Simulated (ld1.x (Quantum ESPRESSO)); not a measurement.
**Pseudopotential generation for fluorine: TM, PBEsol**

Do these settings give a usable potential? It is generated, then checked for transferability, scattering, ghosts and hardness.

The numbers are computed with ld1.x (Quantum ESPRESSO) 7.5 (PBEsol, scalar-relativistic, spin-unpolarised reference atom).

## (1) The atom and the settings

Typed settings, in words:

```
element                 : fluorine (F, Z = 9)
type                    : norm-conserving Troullier–Martins (Kleinman–Bylander form)
frozen core             : [He]
valence charge          : 7
reference configuration : 2s2 2p5
partial waves           : 2s (bound): rc 0.70 bohr; 3d channel at -0.2 Ry: rc 1.55 bohr; 2p (bound): rc 1.80 bohr
local potential         : the p channel
core correction         : not asked for
```

The nodes and maxima of the atom's own shells, from an earlier all-electron run, set the scale for the radii.

All-electron outer shells of the reference configuration (PBEsol, scalar-relativistic, ld1.x):

```csv
shell,level (eV),outermost node (bohr),outermost maximum (bohr)
1s,-661.16,–,0.11
2s,-29.72,0.24,0.76
2p,-11.05,–,0.71
```

## (2) The generation run

F.in

```
 &input
   title='F', zed=9., rel=1, dft='PBESOL', iswitch=3,
   config='[He] 2s2 2p5 3d-2',
   nld=3, rlderiv=1.95, eminld=-4.0, emaxld=5.0, deld=0.02
 /
 &inputp
   pseudotype=2, tm=.true., lloc=1,
   nlcc=.false.,
   file_pseudopw='F.UPF', file_wfcaegen='ae.wfc', file_wfcncgen='nc.wfc', file_beta='beta', file_chi='chi'
 /
3
2S  1  0   2.00   0.00  0.70  0.70  0.0
3D  3  2  -2.00  -0.20  1.55  1.55  0.0
2P  2  1   5.00   0.00  1.80  1.80  0.0
 &test
   configts(1)='2s2 2p5'
 /
```

On the command line:

```
ld1.x < F.in > F.out
```

Output in F.out (without the banner and most projector matrices):

```text
     Program LD1 v.7.5
     --------------------------- All-electron run ----------------------------

     F
     scalar relativistic calculation

     atomic number is  9.00
     dft =PBESOL   lsd =0 sic =0 latt =0  beta=0.20 tr2=1.0E-14
     Exchange-correlation= PBESOL
                           (   1   4  10   8   0   0   0)
     mesh =1105 r(mesh) =  99.76081 a.u. xmin = -7.00 dx = 0.01250
     1 Ry =  13.60569312 eV, c = 137.03599908

     n l     nl                  e(Ry)          e(Ha)          e(eV)
     1 0     1S 1( 2.00)       -48.5945       -24.2973      -661.1624
     2 0     2S 1( 2.00)        -2.1844        -1.0922       -29.7204
     2 1     2P 1( 5.00)        -0.8123        -0.4061       -11.0517

     final scf error:  4.9E-15 reached in  22 iterations

     Etot =    -198.896219 Ry,     -99.448109 Ha,   -2706.120913 eV

     Ekin =     198.653027 Ry,      99.326514 Ha,    2702.812129 eV
     Encl =    -476.966171 Ry,    -238.483086 Ha,   -6489.455357 eV
     Eh   =      99.223089 Ry,      49.611545 Ha,    1349.998902 eV
     Exc  =     -19.806164 Ry,      -9.903082 Ha,    -269.476588 eV

     normalization and overlap integrals

     s(1S/1S) =  1.000000  <r> =   0.1767  <r2> =    0.0421  r(max) =   0.1139
     s(2S/2S) =  1.000000  <r> =   1.0060  <r2> =    1.2343  r(max) =   0.7617
     s(2P/2P) =  1.000000  <r> =   1.1047  <r2> =    1.6352  r(max) =   0.7066

     ------------------------ End of All-electron run ------------------------

     --------------------- Generating NC pseudopotential ---------------------

      Generating local pot.: lloc=1, matching radius rcloc =   1.8000

      Wfc   2S  rcut= 0.707  Using Troullier-Martins method

      Wfc   3D  rcut= 1.534  Using Troullier-Martins method

     ------------------- End of pseudopotential generation -------------------

     [... the all-electron block is printed once more ...]


     Computing logarithmic derivative in   1.95726
     Computing logarithmic derivative in   1.95726
     Computing the partial wave expansion
     R is outside the sphere for l=    0 j= 0.00
       no projector for channel:   1
     R is outside the sphere for l=    2 j= 0.00

     ---------------------- Testing the pseudopotential ----------------------

     F
     scalar relativistic calculation

     atomic number is  9.00   valence charge is  7.00
     dft =PBESOL   lsd =0 sic =0 latt =0  beta=0.20 tr2=1.0E-14
     mesh =1105 r(mesh) =  99.76081 xmin = -7.00 dx = 0.01250

     n l     nl             e AE (Ry)        e PS (Ry)    De AE-PS (Ry)
     1 0     2S   1( 2.00)       -2.18441       -2.18447        0.00006
     2 1     2P   1( 5.00)       -0.81228       -0.81228        0.00000

     eps = 8.4E-15  iter = 17

     Etot =    -198.896219 Ry,     -99.448109 Ha,   -2706.120913 eV
     Etotps =   -46.695159 Ry,     -23.347579 Ha,    -635.320002 eV

     Ekin =      29.622144 Ry,      14.811072 Ha,     403.029798 eV
     Encl =    -113.497518 Ry,     -56.748759 Ha,   -1544.212405 eV
     Ehrt =      40.878225 Ry,      20.439112 Ha,     556.176579 eV
     Ecxc =      -8.601993 Ry,      -4.300996 Ha,    -117.036072 eV
     Epseu=       4.903984 Ry,       2.451992 Ha,      66.722099 eV

     ---------------------- End of pseudopotential test ----------------------
```

It took 0.94 s on 1 thread of Neoverse-V1, shared host. This counts the later configuration tests of the new file too.

All-electron and pseudo partial waves u(r) = r·R(r), from the program's wave files:

```
r (bohr)    2s AE   2s PS
   0.090  -0.4519  0.1023
   0.180  -0.2517  0.2178
   0.270   0.1064  0.3592
   0.360   0.4424  0.5308
   0.450   0.7011  0.7158
   0.540   0.8753  0.8749
   0.630   0.9759  0.9758
   0.720   1.0188  1.0188
   0.810   1.0196  1.0196
   0.900   0.9913  0.9913
   0.990   0.9442  0.9442
   1.080   0.8856  0.8856
   1.170   0.8211  0.8211
   1.260   0.7546  0.7546
   1.350   0.6885  0.6885
   1.440   0.6247  0.6247
   1.530   0.5642  0.5642
   1.620   0.5076  0.5076
   1.710   0.4552  0.4552
   1.800   0.4072  0.4072
   1.890   0.3634  0.3634
   1.980   0.3237  0.3237
   2.070   0.2877  0.2877
   2.160   0.2555  0.2555
   2.250   0.2266  0.2266
   2.340   0.2007  0.2007
```

## (3) Configuration tests

F.test.in

```
 &input
   title='F', zed=9., rel=1, dft='PBESOL', iswitch=2,
   config='[He] 2s2 2p5 3d-2'
 /
 &test
   file_pseudo='F.UPF', nconf=8,
   configts(1)='2s2 2p5',
   configts(2)='2s2 2p4',
   configts(3)='2s2 2p3',
   configts(4)='2s2 2p2',
   configts(5)='2s1 2p5',
   configts(6)='2s1 2p6',
   configts(7)='2s2 2p5.3',
   configts(8)='2s2 2p1'
 /
```

On the command line:

```
ld1.x < F.test.in > F.test.out
```

F.test.out, the pseudopotential blocks, each with the warnings that came before it:

```text
     ---------------------- Testing the pseudopotential ----------------------

     F
     scalar relativistic calculation

     atomic number is  9.00   valence charge is  7.00
     dft =PBESOL   lsd =0 sic =0 latt =0  beta=0.20 tr2=1.0E-14
     mesh =1105 r(mesh) =  99.76081 xmin = -7.00 dx = 0.01250

     n l     nl             e AE (Ry)        e PS (Ry)    De AE-PS (Ry)
     1 0     2S   1( 2.00)       -2.18441       -2.18447        0.00006
     2 1     2P   1( 5.00)       -0.81228       -0.81228        0.00000

     eps = 6.5E-15  iter = 15

     Etot =    -198.896219 Ry,     -99.448109 Ha,   -2706.120914 eV
     Etotps =   -46.695159 Ry,     -23.347579 Ha,    -635.320003 eV

     Ekin =      29.622144 Ry,      14.811072 Ha,     403.029797 eV
     Encl =    -113.497518 Ry,     -56.748759 Ha,   -1544.212406 eV
     Ehrt =      40.878225 Ry,      20.439112 Ha,     556.176579 eV
     Ecxc =      -8.601993 Ry,      -4.300996 Ha,    -117.036072 eV
     Epseu=       4.903984 Ry,       2.451992 Ha,      66.722099 eV

     ---------------------- End of pseudopotential test ----------------------

     ---------------------- Testing the pseudopotential ----------------------

     F
     [...]
     n l     nl             e AE (Ry)        e PS (Ry)    De AE-PS (Ry)
     1 0     2S   1( 2.00)       -3.46782       -3.48208        0.01425  !
     2 1     2P   1( 4.00)       -2.07413       -2.07051       -0.00362

     eps = 7.1E-15  iter = 24

     Etot =    -197.476466 Ry,     -98.738233 Ha,   -2686.804198 eV
     Etotps =   -45.275120 Ry,     -22.637560 Ha,    -615.999382 eV
     dEtot_ae =       1.419752 Ry
     dEtot_ps =       1.420039 Ry,   Delta E=      -0.000287 Ry

     [...]
     ---------------------- End of pseudopotential test ----------------------

     Warning: n=1, l=0 expected 0 nodes, found 1
     ---------------------- Testing the pseudopotential ----------------------

     F
     [...]
     n l     nl             e AE (Ry)        e PS (Ry)    De AE-PS (Ry)
     1 0     2S   1( 2.00)       -4.97983       -4.98849        0.00866  !
     2 1     2P   1( 3.00)       -3.59242       -3.54507       -0.04735  !

     eps = 5.0E-15  iter = 17

     Etot =    -194.663071 Ry,     -97.331535 Ha,   -2648.526005 eV
     Etotps =   -42.482452 Ry,     -21.241226 Ha,    -578.003204 eV
     dEtot_ae =       4.233148 Ry
     dEtot_ps =       4.212707 Ry,   Delta E=       0.020441 Ry

     [...]
     ---------------------- End of pseudopotential test ----------------------

     ---------------------- Testing the pseudopotential ----------------------

     F
     [...]
     n l     nl             e AE (Ry)        e PS (Ry)    De AE-PS (Ry)
     1 0     2S   1( 2.00)       -6.68351       -6.64675       -0.03676  !
     2 1     2P   1( 2.00)       -5.33500       -5.17613       -0.15887  !

     eps = 4.8E-15  iter = 23

     Etot =    -190.217225 Ry,     -95.108612 Ha,   -2588.037187 eV
     Etotps =   -38.132951 Ry,     -19.066476 Ha,    -518.825230 eV
     dEtot_ae =       8.678994 Ry
     dEtot_ps =       8.562208 Ry,   Delta E=       0.116786 Ry

     [...]
     ---------------------- End of pseudopotential test ----------------------

     ---------------------- Testing the pseudopotential ----------------------

     F
     [...]
     n l     nl             e AE (Ry)        e PS (Ry)    De AE-PS (Ry)
     1 0     2S   1( 1.00)       -3.48092       -3.51835        0.03743  !
     2 1     2P   1( 5.00)       -2.08348       -2.10510        0.02162  !

     eps = 4.5E-15  iter = 19

     Etot =    -196.080875 Ry,     -98.040438 Ha,   -2667.816217 eV
     Etotps =   -43.862737 Ry,     -21.931369 Ha,    -596.782941 eV
     dEtot_ae =       2.815343 Ry
     dEtot_ps =       2.832422 Ry,   Delta E=      -0.017079 Ry

     [...]
     ---------------------- End of pseudopotential test ----------------------

     ---------------------- Testing the pseudopotential ----------------------

     F
     [...]
     n l     nl             e AE (Ry)        e PS (Ry)    De AE-PS (Ry)
     1 0     2S   1( 1.00)       -2.22012       -2.22980        0.00968  !
     2 1     2P   1( 6.00)       -0.84401       -0.85374        0.00972  !

     eps = 9.4E-15  iter = 22

     Etot =    -197.522087 Ry,     -98.761043 Ha,   -2687.424895 eV
     Etotps =   -45.321038 Ry,     -22.660519 Ha,    -616.624139 eV
     dEtot_ae =       1.374132 Ry
     dEtot_ps =       1.374121 Ry,   Delta E=       0.000011 Ry

     [...]
     ---------------------- End of pseudopotential test ----------------------

     ---------------------- Testing the pseudopotential ----------------------

     F
     [...]
     n l     nl             e AE (Ry)        e PS (Ry)    De AE-PS (Ry)
     1 0     2S   1( 2.00)       -1.85443       -1.85011       -0.00432
     2 1     2P   1( 5.30)       -0.49277       -0.49096       -0.00181

     eps = 9.7E-15  iter = 19

     Etot =    -199.091187 Ry,     -99.545594 Ha,   -2708.773594 eV
     Etotps =   -46.889879 Ry,     -23.444939 Ha,    -637.969298 eV
     dEtot_ae =      -0.194968 Ry
     dEtot_ps =      -0.194720 Ry,   Delta E=      -0.000249 Ry

     [...]
     ---------------------- End of pseudopotential test ----------------------

     ---------------------- Testing the pseudopotential ----------------------

     F
     [...]
     n l     nl             e AE (Ry)        e PS (Ry)    De AE-PS (Ry)
     1 0     2S   1( 2.00)       -8.55411       -8.41836       -0.13575  !
     2 1     2P   1( 1.00)       -7.27887       -6.92114       -0.35773  !

     eps = 7.6E-15  iter = 21

     Etot =    -183.926283 Ry,     -91.963141 Ha,   -2502.444558 eV
     Etotps =   -32.092200 Ry,     -16.046100 Ha,    -436.636626 eV
     dEtot_ae =      14.969936 Ry
     dEtot_ps =      14.602959 Ry,   Delta E=       0.366977 Ry

     [...]
     ---------------------- End of pseudopotential test ----------------------
```

Energies count from the reference configuration 2s2 2p5; the error is all-electron less pseudo. A star marks tests that logged a warning.

```csv
valence configuration,charge,ΔE all-electron (eV),error AE − PS (meV)
2s2 2p4,+1,19.317,-3.9
2s2 2p3 *,+2,57.595,+278
2s2 2p2,+3,118.084,+1589
2s1 2p5,+1,38.305,-232
2s1 2p6,0,18.696,+0.1
2s2 2p5.3,-0.3,-2.653,-3.4
2s2 2p1,+4,203.676,+4993
```

## (4) Does it scatter like the atom?

Taken from the files of the generation run. The phase is arctan(r·u′/u) with u = r·R, unwrapped, with energies in Ry. A pole is an energy at which the radial function vanishes at the test radius. The pseudo phase is shifted by a multiple of π to meet the all-electron one at the reference energy. Levels narrower than the energy grid can be missing from the poles. The last column is the largest difference on the grid between −1 and +1 Ry.

| channel | radius (bohr) | reference (Ry) | poles AE | poles PS | window around the reference with phases within 0.05 rad (Ry) | largest difference near zero (rad) |
| --- | --- | --- | --- | --- | --- | --- |
| s | 1.96 | -2.18 | -1.83 | -1.82 | below 0.7 | 0.054 |
| p | 1.96 | -0.81 | -0.36 | -0.34 | below 1.0 | 0.040 |
| d | 1.96 | -0.20 | none | none | the whole range | 0.000 |

Phases (rad) along the scan:

```
E (Ry)    s AE    s PS    p AE    p PS
 -4.00   1.253   1.258   1.305   1.309
 -3.52   1.199   1.206   1.284   1.288
 -3.04   1.081   1.090   1.255   1.261
 -2.56   0.508   0.527   1.214   1.222
 -2.08  -1.370  -1.369   1.144   1.155
 -1.60  -1.658  -1.652   0.988   1.004
 -1.12  -1.757  -1.747   0.264   0.287
 -0.64  -1.822  -1.807  -1.347  -1.344
 -0.16  -1.883  -1.861  -1.655  -1.641
  0.32  -1.953  -1.919  -1.778  -1.753
  0.80  -2.044  -1.990  -1.870  -1.829
  1.28  -2.179  -2.087  -1.968  -1.901
  1.76  -2.403  -2.236  -2.100  -1.984
  2.24  -2.805  -2.488  -2.315  -2.096
  2.72  -3.399  -2.926  -2.715  -2.265
  3.20  -3.903  -3.510  -3.362  -2.550
  3.68  -4.194  -3.963  -3.921  -3.025
  4.16  -4.359  -4.224  -4.224  -3.590
  4.64  -4.461  -4.377  -4.389  -3.994
```

## (5) Cutoff and ghost test in a Bessel basis

A separate test, outside the generator: the pseudo-atom's Hamiltonian at the reference potential is diagonalised in spherical Bessel functions j_l(qr) that vanish at 20 bohr, with q² up to the cutoff.

All-electron valence levels (Ry): 2s -2.1844, 2p -0.8123. The lowest levels of each channel (Ry) by cutoff; the last column sums, over occupied levels, occupation times the distance from the level at 400 Ry. A positive value at high cutoff is not a bound level.

```
cutoff (Ry)     s #1    d #1     p #1    f #1  Σ f·Δε (mRy)
          8  -1.9021  0.0807   0.0111  0.1213        4681.0
         21  -2.0017  0.0807  -0.4648  0.1213        2102.7
         50  -2.1128  0.0807  -0.8109  0.1213         149.8
         90  -2.1767  0.0807  -0.8121  0.1213          16.0
        110  -2.1798  0.0807  -0.8122  0.1213           9.3
        180  -2.1817  0.0807  -0.8123  0.1213           5.3
        260  -2.1842  0.0807  -0.8123  0.1213           0.4
        350  -2.1843  0.0807  -0.8123  0.1213           0.1
        400  -2.1844  0.0807  -0.8123  0.1213           0.0
```

The sum stays within 10 mRy from 110 Ry and within 1 mRy from 260 Ry. The sum leaves out empty levels, which can need more. Ghost test: no level below the all-electron spectrum of its channel (s, d, p, f tested).

## (6) Summary of results

| quantity | value |
| --- | --- |
| cutoffs for 10 and 1 mRy, occupied levels | 110 Ry and 260 Ry |
| bound ghosts | none found |
| largest test error (AE − PS) | +4993 meV, for 2s2 2p1 |
| largest phase difference near zero energy, channels read | 0.054 rad |

In words: The worst unpolarised test, 2s2 2p1, is off by 4993 meV on 203.7 eV; by total energies transferability rates as poor. That test lies far up in energy; among those under 40 eV, nearer to bonding, the largest error is 232 meV. By its cutoff, 110 Ry for the looser tolerance, it is hard. The slowest occupied level is 2s: taken alone it needs 230 Ry to come within 1 mRy, against 55 Ry for 2p. It is free of bound ghosts as far as tested. Of the channels read, s scatters worst near zero energy, by up to 0.05 rad. These are tests on the free atom; a crystal test is still owed.
